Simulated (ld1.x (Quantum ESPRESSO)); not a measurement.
# Tungsten: generating and testing a TM potential

Task: generate the file, and judge it by its errors in other configurations, its logarithmic derivatives, its ghosts and its cutoff.

Method: ld1.x (Quantum ESPRESSO) 7.5, PBEsol, scalar-relativistic.

## 1. The atom and the settings

Typed settings, in words:

* element: tungsten (W, Z = 74)
* type: norm-conserving Troullier–Martins (Kleinman–Bylander form)
* frozen core: [Xe]
* valence charge: 20
* reference configuration: 4f14 5d4 6s2 6p0
* partial waves: 6p (bound, empty): rc 2.60 bohr; 5d (bound): rc 1.90 bohr; 4f (bound): rc 0.60 bohr; 6s (bound): rc 2.00 bohr
* local potential: the s channel
* core correction: a·sin(br)/r model core inside 0.55 bohr

## 2. Generation

Contents of W.in:

```
 &input
   title='W', zed=74., rel=1, dft='PBESOL', iswitch=3,
   config='[Xe] 4f14 5d4 6s2 6p0',
   nld=4, rlderiv=2.85, eminld=-4.0, emaxld=5.0, deld=0.02
 /
 &inputp
   pseudotype=2, tm=.true., lloc=0,
   nlcc=.true., rcore=0.55,
   file_pseudopw='W.UPF', file_wfcaegen='ae.wfc', file_wfcncgen='nc.wfc', file_beta='beta', file_chi='chi'
 /
4
6P  2  1   0.00   0.00  2.60  2.60  0.0
5D  3  2   4.00   0.00  1.90  1.90  0.0
4F  4  3  14.00   0.00  0.60  0.60  0.0
6S  1  0   2.00   0.00  2.00  2.00  0.0
 &test
   configts(1)='4f14 5d4 6s2 6p0'
 /
```

Started as:

```console
$ ld1.x < W.in > W.out
```

Output in W.out (without the banner and most projector matrices):

```text
     Program LD1 v.7.5
     --------------------------- All-electron run ----------------------------

     W
     scalar relativistic calculation

     atomic number is 74.00
     dft =PBESOL   lsd =0 sic =0 latt =0  beta=0.20 tr2=1.0E-14
     Exchange-correlation= PBESOL
                           (   1   4  10   8   0   0   0)
     mesh =1273 r(mesh) =  99.08072 a.u. xmin = -7.00 dx = 0.01250
     1 Ry =  13.60569312 eV, c = 137.03599908

     n l     nl                  e(Ry)          e(Ha)          e(eV)
     1 0     1S 1( 2.00)     -5106.1401     -2553.0700    -69472.5750
     2 0     2S 1( 2.00)      -881.3270      -440.6635    -11991.0646
     2 1     2P 1( 6.00)      -770.7920      -385.3960    -10487.1593
     3 0     3S 1( 2.00)      -202.9587      -101.4793     -2761.3933
     3 1     3P 1( 6.00)      -170.2322       -85.1161     -2316.1277
     4 0     4S 1( 2.00)       -41.8458       -20.9229      -569.3409
     4 1     4P 1( 6.00)       -31.1112       -15.5556      -423.2890
     3 2     3D 1(10.00)      -132.5923       -66.2962     -1804.0105
     5 0     5S 1( 2.00)        -5.8143        -2.9071       -79.1074
     5 1     5P 1( 6.00)        -3.1767        -1.5883       -43.2212
     4 2     4D 1(10.00)       -17.5123        -8.7561      -238.2667
     4 3     4F 1(14.00)        -2.4430        -1.2215       -33.2382
     5 2     5D 1( 4.00)        -0.3316        -0.1658        -4.5117
     6 0     6S 1( 2.00)        -0.4223        -0.2112        -5.7458
     6 1     6P 1( 0.00)        -0.0979        -0.0489        -1.3315

     final scf error:  2.3E-15 reached in  33 iterations

     Etot =  -32275.537659 Ry,  -16137.768830 Ha, -439131.060773 eV

     Ekin =   35567.121355 Ry,   17783.560677 Ha,  483915.338422 eV
     Encl =  -79818.466412 Ry,  -39909.233206 Ha,-1085985.559547 eV
     Eh   =   12611.683664 Ry,    6305.841832 Ha,  171590.697692 eV
     Exc  =    -635.876266 Ry,    -317.938133 Ha,   -8651.537340 eV

     normalization and overlap integrals

     s(1S/1S) =  1.000000  <r> =   0.0183  <r2> =    0.0005  r(max) =   0.0115
     s(2S/2S) =  1.000000  <r> =   0.0776  <r2> =    0.0071  r(max) =   0.0653
     s(2P/2P) =  1.000000  <r> =   0.0694  <r2> =    0.0059  r(max) =   0.0541
     s(3S/3S) =  1.000000  <r> =   0.2011  <r2> =    0.0462  r(max) =   0.1842
     s(3P/3P) =  1.000000  <r> =   0.2014  <r2> =    0.0470  r(max) =   0.1842
     s(4S/4S) =  1.000000  <r> =   0.4496  <r2> =    0.2282  r(max) =   0.4204
     s(4P/4P) =  1.000000  <r> =   0.4781  <r2> =    0.2601  r(max) =   0.4419
     s(3D/3D) =  1.000000  <r> =   0.1824  <r2> =    0.0390  r(max) =   0.1490
     s(5S/5S) =  1.000000  <r> =   1.0667  <r2> =    1.2791  r(max) =   0.9593
     s(5P/5P) =  1.000000  <r> =   1.2493  <r2> =    1.7719  r(max) =   1.0870
     s(4D/4D) =  1.000000  <r> =   0.5115  <r2> =    0.3032  r(max) =   0.4531
     s(4F/4F) =  1.000000  <r> =   0.6078  <r2> =    0.4646  r(max) =   0.4310
     s(5D/5D) =  1.000000  <r> =   2.0716  <r2> =    5.2601  r(max) =   1.4858
     s(6S/6S) =  1.000000  <r> =   3.1621  <r2> =   11.4190  r(max) =   2.6404
     s(6P/6P) =  1.000000  <r> =   4.7859  <r2> =   27.0086  r(max) =   3.7004

     ------------------------ End of All-electron run ------------------------

     --------------------- Generating NC pseudopotential ---------------------

      Generating local pot.: lloc=0, matching radius rcloc =   2.0000

      Computing core charge for nlcc:

       r > 0.55 : true rho core
       r < 0.55 : rho core = a sin(br)/r    a= 109.99  b=   4.51

      Integrated core pseudo-charge :  27.54

      Wfc   6P  rcut= 2.575  Using Troullier-Martins method

      Wfc   5D  rcut= 1.908  Using Troullier-Martins method

      Wfc   4F  rcut= 0.604  Using Troullier-Martins method

     ------------------- End of pseudopotential generation -------------------

     [... the all-electron block is printed once more ...]


     Computing logarithmic derivative in   2.86396

       Warning: n=4, l=3 expected 0 nodes, found 1
       Setting wfc to zero for this iteration
       (This warning will only be printed once per wavefunction)

     Computing logarithmic derivative in   2.86396
     Computing the partial wave expansion
       no projector for channel:   0
     R is outside the sphere for l=    1 j= 0.00
     R is outside the sphere for l=    2 j= 0.00
     R is outside the sphere for l=    3 j= 0.00

     ---------------------- Testing the pseudopotential ----------------------

     W
     scalar relativistic calculation

     atomic number is 74.00   valence charge is 20.00
     dft =PBESOL   lsd =0 sic =0 latt =0  beta=0.20 tr2=1.0E-14
     mesh =1273 r(mesh) =  99.08072 xmin = -7.00 dx = 0.01250

     n l     nl             e AE (Ry)        e PS (Ry)    De AE-PS (Ry)
     4 3     4F   1(14.00)       -2.44296       -2.44178       -0.00118
     3 2     5D   1( 4.00)       -0.33160       -0.33160        0.00000
     1 0     6S   1( 2.00)       -0.42231       -0.42230       -0.00000
     2 1     6P   1( 0.00)       -0.09787       -0.09787       -0.00000

     eps = 2.6E-15  iter = 16

     Etot =  -32275.537659 Ry,  -16137.768830 Ha, -439131.060773 eV
     Etotps =  -511.543850 Ry,    -255.771925 Ha,   -6959.908641 eV

     Ekin =     963.984764 Ry,     481.992382 Ha,   13115.680876 eV
     Encl =    -761.132262 Ry,    -380.566131 Ha,  -10355.731983 eV
     Ehrt =     394.888604 Ry,     197.444302 Ha,    5372.733158 eV
     Ecxc =    -155.383998 Ry,     -77.691999 Ha,   -2114.106999 eV
     (Ecc =     -85.602522 Ry,     -42.801261 Ha,   -1164.681640 eV)
     Epseu=    -953.900957 Ry,    -476.950479 Ha,  -12978.483693 eV

     ---------------------- End of pseudopotential test ----------------------
```

It took 2.2 s on 1 thread of Neoverse-V1, shared host. This counts the later configuration tests of the new file too.

All-electron and pseudo partial waves u(r) = r·R(r), from the program's wave files:

```csv
r (bohr),6p AE,6p PS,6s AE,6s PS
0.130,-0.0760,0.0031,-0.1174,0.0462
0.260,0.0432,0.0120,0.0832,0.0883
0.390,0.1170,0.0257,0.1740,0.1228
0.520,0.0363,0.0426,-0.0043,0.1475
0.650,-0.0788,0.0607,-0.1956,0.1622
0.780,-0.1622,0.0784,-0.2914,0.1693
0.910,-0.1990,0.0944,-0.2884,0.1729
1.040,-0.1954,0.1082,-0.2159,0.1777
1.170,-0.1628,0.1200,-0.1054,0.1886
1.300,-0.1123,0.1309,0.0193,0.2100
1.430,-0.0522,0.1422,0.1428,0.2459
1.560,0.0114,0.1556,0.2559,0.2984
1.690,0.0746,0.1726,0.3541,0.3652
1.820,0.1348,0.1944,0.4360,0.4371
1.950,0.1907,0.2218,0.5018,0.5018
2.080,0.2416,0.2546,0.5525,0.5525
2.210,0.2872,0.2909,0.5897,0.5897
2.340,0.3274,0.3280,0.6151,0.6151
2.470,0.3625,0.3625,0.6304,0.6304
2.600,0.3927,0.3927,0.6371,0.6371
2.730,0.4182,0.4182,0.6366,0.6366
2.860,0.4395,0.4395,0.6302,0.6302
2.990,0.4568,0.4568,0.6190,0.6190
3.120,0.4705,0.4705,0.6038,0.6038
3.250,0.4809,0.4809,0.5857,0.5857
3.380,0.4883,0.4883,0.5652,0.5652
```

## 3. Transferability test

Contents of W.test.in:

```
 &input
   title='W', zed=74., rel=1, dft='PBESOL', iswitch=2,
   config='[Xe] 4f14 5d4 6s2 6p0'
 /
 &test
   file_pseudo='W.UPF', nconf=8,
   configts(1)='4f14 5d4 6s2 6p0',
   configts(2)='4f14 5d4 6s1 6p0',
   configts(3)='4f14 5d4 6s0 6p0',
   configts(4)='4f14 5d3 6s0 6p0',
   configts(5)='4f14 5d4 6s0 6p1',
   configts(6)='4f14 5d5 6s0 6p0',
   configts(7)='4f13 5d4 6s2 6p0',
   configts(8)='4f14 5d4 6s1 6p1'
 /
```

Started as:

```console
$ ld1.x < W.test.in > W.test.out
```

W.test.out, the pseudopotential blocks, each with the warnings that came before it:

```text
     BEWARE! Errors in PS-KS equations
     Warning: n=4, l=3 expected 0 nodes, found 1
     ---------------------- Testing the pseudopotential ----------------------

     W
     scalar relativistic calculation

     atomic number is 74.00   valence charge is 20.00
     dft =PBESOL   lsd =0 sic =0 latt =0  beta=0.20 tr2=1.0E-14
     mesh =1273 r(mesh) =  99.08072 xmin = -7.00 dx = 0.01250

     n l     nl             e AE (Ry)        e PS (Ry)    De AE-PS (Ry)
     4 3     4F   1(14.00)       -2.44296       -2.44178       -0.00118
     3 2     5D   1( 4.00)       -0.33160       -0.33160        0.00000
     1 0     6S   1( 2.00)       -0.42231       -0.42230       -0.00000
     2 1     6P   1( 0.00)       -0.09787       -0.09787       -0.00000

     eps = 3.3E-15  iter = 14

     Etot =  -32275.537659 Ry,  -16137.768830 Ha, -439131.060774 eV
     Etotps =  -511.543850 Ry,    -255.771925 Ha,   -6959.908640 eV

     Ekin =     963.984763 Ry,     481.992382 Ha,   13115.680862 eV
     Encl =    -761.132261 Ry,    -380.566131 Ha,  -10355.731974 eV
     Ehrt =     394.888603 Ry,     197.444301 Ha,    5372.733150 eV
     Ecxc =    -155.383998 Ry,     -77.691999 Ha,   -2114.106998 eV
     (Ecc =     -85.602522 Ry,     -42.801261 Ha,   -1164.681640 eV)
     Epseu=    -953.900956 Ry,    -476.950478 Ha,  -12978.483681 eV

     ---------------------- End of pseudopotential test ----------------------

     ---------------------- Testing the pseudopotential ----------------------

     W
     [...]
     n l     nl             e AE (Ry)        e PS (Ry)    De AE-PS (Ry)
     4 3     4F   1(14.00)       -2.99442       -2.98652       -0.00790  !
     3 2     5D   1( 4.00)       -0.86540       -0.86443       -0.00097
     1 0     6S   1( 1.00)       -0.89848       -0.89905        0.00057
     2 1     6P   1( 0.00)       -0.49824       -0.49902        0.00078

     eps = 7.0E-15  iter = 18

     Etot =  -32274.881712 Ry,  -16137.440856 Ha, -439122.136149 eV
     Etotps =  -510.887455 Ry,    -255.443728 Ha,   -6950.977937 eV
     dEtot_ae =       0.655948 Ry
     dEtot_ps =       0.656395 Ry,   Delta E=      -0.000447 Ry

     [...]
     ---------------------- End of pseudopotential test ----------------------

     ---------------------- Testing the pseudopotential ----------------------

     W
     [...]
     n l     nl             e AE (Ry)        e PS (Ry)    De AE-PS (Ry)
     4 3     4F   1(14.00)       -3.62544       -3.62204       -0.00340
     3 2     5D   1( 4.00)       -1.46302       -1.46478        0.00176
     1 0     6S   1( 0.00)       -1.41469       -1.41858        0.00388
     2 1     6P   1( 0.00)       -0.94600       -0.95000        0.00400

     eps = 7.8E-15  iter =  9

     Etot =  -32273.728137 Ry,  -16136.864069 Ha, -439106.440969 eV
     Etotps =  -509.731733 Ry,    -254.865867 Ha,   -6935.253540 eV
     dEtot_ae =       1.809522 Ry
     dEtot_ps =       1.812116 Ry,   Delta E=      -0.002594 Ry

     [...]
     ---------------------- End of pseudopotential test ----------------------

     ---------------------- Testing the pseudopotential ----------------------

     W
     [...]
     n l     nl             e AE (Ry)        e PS (Ry)    De AE-PS (Ry)
     4 3     4F   1(14.00)       -4.57874       -4.63390        0.05516  !
     3 2     5D   1( 3.00)       -2.28777       -2.31012        0.02235  !
     1 0     6S   1( 0.00)       -2.07446       -2.09596        0.02151  !
     2 1     6P   1( 0.00)       -1.51670       -1.52933        0.01263  !

     eps = 4.1E-15  iter = 16

     Etot =  -32271.861003 Ry,  -16135.930502 Ha, -439081.037319 eV
     Etotps =  -507.853371 Ry,    -253.926685 Ha,   -6909.697115 eV
     dEtot_ae =       3.676656 Ry
     dEtot_ps =       3.690479 Ry,   Delta E=      -0.013823 Ry

     [...]
     ---------------------- End of pseudopotential test ----------------------

     ---------------------- Testing the pseudopotential ----------------------

     W
     [...]
     n l     nl             e AE (Ry)        e PS (Ry)    De AE-PS (Ry)
     4 3     4F   1(14.00)       -3.10482       -3.11014        0.00532  !
     3 2     5D   1( 4.00)       -0.95881       -0.95969        0.00088
     1 0     6S   1( 0.00)       -0.96567       -0.96636        0.00069
     2 1     6P   1( 1.00)       -0.55585       -0.55617        0.00032

     eps = 7.4E-15  iter = 14

     Etot =  -32274.476703 Ry,  -16137.238351 Ha, -439116.625725 eV
     Etotps =  -510.482323 Ry,    -255.241162 Ha,   -6945.465832 eV
     dEtot_ae =       1.060957 Ry
     dEtot_ps =       1.061527 Ry,   Delta E=      -0.000570 Ry

     [...]
     ---------------------- End of pseudopotential test ----------------------

     ---------------------- Testing the pseudopotential ----------------------

     W
     [...]
     n l     nl             e AE (Ry)        e PS (Ry)    De AE-PS (Ry)
     4 3     4F   1(14.00)       -2.81125       -2.77681       -0.03443  !
     3 2     5D   1( 5.00)       -0.74759       -0.74244       -0.00514  !
     1 0     6S   1( 0.00)       -0.83106       -0.83352        0.00246
     2 1     6P   1( 0.00)       -0.45533       -0.45892        0.00359

     eps = 5.0E-15  iter = 10

     Etot =  -32274.822991 Ry,  -16137.411496 Ha, -439121.337220 eV
     Etotps =  -510.823857 Ry,    -255.411928 Ha,   -6950.112633 eV
     dEtot_ae =       0.714668 Ry
     dEtot_ps =       0.719993 Ry,   Delta E=      -0.005325 Ry

     [...]
     ---------------------- End of pseudopotential test ----------------------

     ---------------------- Testing the pseudopotential ----------------------

     W
     [...]
     n l     nl             e AE (Ry)        e PS (Ry)    De AE-PS (Ry)
     4 3     4F   1(13.00)       -3.88933       -4.15389        0.26456  !
     3 2     5D   1( 4.00)       -1.10216       -1.07512       -0.02705  !
     1 0     6S   1( 2.00)       -0.99585       -0.99992        0.00407
     2 1     6P   1( 0.00)       -0.55249       -0.52721       -0.02527  !

     eps = 9.9E-15  iter = 18

     Etot =  -32272.388943 Ry,  -16136.194472 Ha, -439088.220305 eV
     Etotps =  -508.234263 Ry,    -254.117131 Ha,   -6914.879417 eV
     dEtot_ae =       3.148716 Ry
     dEtot_ps =       3.309587 Ry,   Delta E=      -0.160871 Ry

     [...]
     ---------------------- End of pseudopotential test ----------------------

     ---------------------- Testing the pseudopotential ----------------------

     W
     [...]
     n l     nl             e AE (Ry)        e PS (Ry)    De AE-PS (Ry)
     4 3     4F   1(14.00)       -2.56093       -2.56415        0.00322
     3 2     5D   1( 4.00)       -0.43573       -0.43626        0.00053
     1 0     6S   1( 1.00)       -0.49930       -0.49930       -0.00001
     2 1     6P   1( 1.00)       -0.15561       -0.15545       -0.00015

     eps = 8.0E-15  iter = 17

     Etot =  -32275.203576 Ry,  -16137.601788 Ha, -439126.515339 eV
     Etotps =  -511.209624 Ry,    -255.604812 Ha,   -6955.361265 eV
     dEtot_ae =       0.334083 Ry
     dEtot_ps =       0.334226 Ry,   Delta E=      -0.000143 Ry

     [...]
     ---------------------- End of pseudopotential test ----------------------
```

Excitation and ionisation energies from 4f14 5d4 6s2 6p0, with the error of the potential.

```csv
valence configuration,charge,ΔE all-electron (eV),error AE − PS (meV)
4f14 5d4 6s1 6p0,+1,8.925,-6.1
4f14 5d4 6s0 6p0,+2,24.620,-35
4f14 5d3 6s0 6p0,+3,50.023,-188
4f14 5d4 6s0 6p1,+1,14.435,-7.8
4f14 5d5 6s0 6p0,+1,9.724,-72
4f13 5d4 6s2 6p0,+1,42.840,-2189
4f14 5d4 6s1 6p1,0,4.545,-1.9
```

## 4. Does it scatter like the atom?

Taken from the files of the generation run. The phase is arctan(r·u′/u) with u = r·R, unwrapped, with energies in Ry. A pole is an energy at which the radial function vanishes at the test radius. The pseudo phase is shifted by a multiple of π to meet the all-electron one at the reference energy. Levels narrower than the energy grid can be missing from the poles. The last column is the largest difference on the grid between −1 and +1 Ry.

```tsv
channel	radius (bohr)	reference (Ry)	poles AE	poles PS	energies with phases within 0.05 rad (Ry)	largest difference near zero (rad)
s	2.86	-0.42	1.42	0.94, 2.83	below 0.7	0.055
p	2.86	-0.10	-3.13, 2.86	2.45	-2.8 to 0.6	0.051
d	2.86	-0.33	0.10	0.10	below 1.4	0.015
f	2.86	-2.44	-2.45, 3.26	-2.45	below 0.3	0.128
```

Phases (rad) along the scan:

```csv
E (Ry),f AE,f PS,p AE,p PS
-4.00,1.411,1.411,1.367,-1.756
-3.52,1.402,1.403,1.319,-1.769
-3.04,1.391,1.393,-1.684,-1.785
-2.56,1.375,1.377,-1.777,-1.806
-2.08,-1.774,-1.772,-1.817,-1.834
-1.60,-1.794,-1.790,-1.862,-1.874
-1.12,-1.819,-1.813,-1.928,-1.936
-0.64,-1.853,-1.842,-2.043,-2.048
-0.16,-1.905,-1.884,-2.303,-2.304
0.32,-1.994,-1.947,-3.068,-3.089
0.80,-2.182,-2.054,-4.054,-4.105
1.28,-2.753,-2.269,-4.417,-4.460
1.76,-3.943,-2.804,-4.564,-4.604
2.24,-4.431,-3.730,-4.645,-4.686
2.72,-4.607,-4.240,-4.699,-4.743
3.20,-4.703,-4.448,-4.742,-4.791
3.68,-4.774,-4.554,-4.781,-4.839
4.16,-4.845,-4.618,-4.821,-4.894
4.64,-4.941,-4.663,-4.869,-4.967
```

## 5. Cutoff and ghost test in a Bessel basis

A separate test, outside the generator: the pseudo-atom's Hamiltonian at the reference potential is diagonalised in spherical Bessel functions j_l(qr) that vanish at 20 bohr, with q² up to the cutoff.

Even at 400 Ry the basis misses an occupied level by 1332 mRy, so no cutoffs are read. The ghost test is not conclusive.

## 6. Summary of results

```
                                                quantity                            value
                                                 cutoffs                   not determined
                                            bound ghosts                   not determined
                       largest miss of a reference level                      16 meV (4f)
                            largest test error (AE − PS)  -2189 meV, for 4f13 5d4 6s2 6p0
largest phase difference near zero energy, channels read                        0.128 rad
```

What this shows: By total energies transferability is poor: the largest error is 2189 meV on 42.8 eV, for 4f13 5d4 6s2 6p0. Even at 400 Ry the basis misses an occupied level by 1332 mRy, so no cutoffs are read. Ghosts could not be judged. Near zero energy the largest phase difference is 0.13 rad, in the f channel. These are tests on the free atom; a crystal test is still owed.
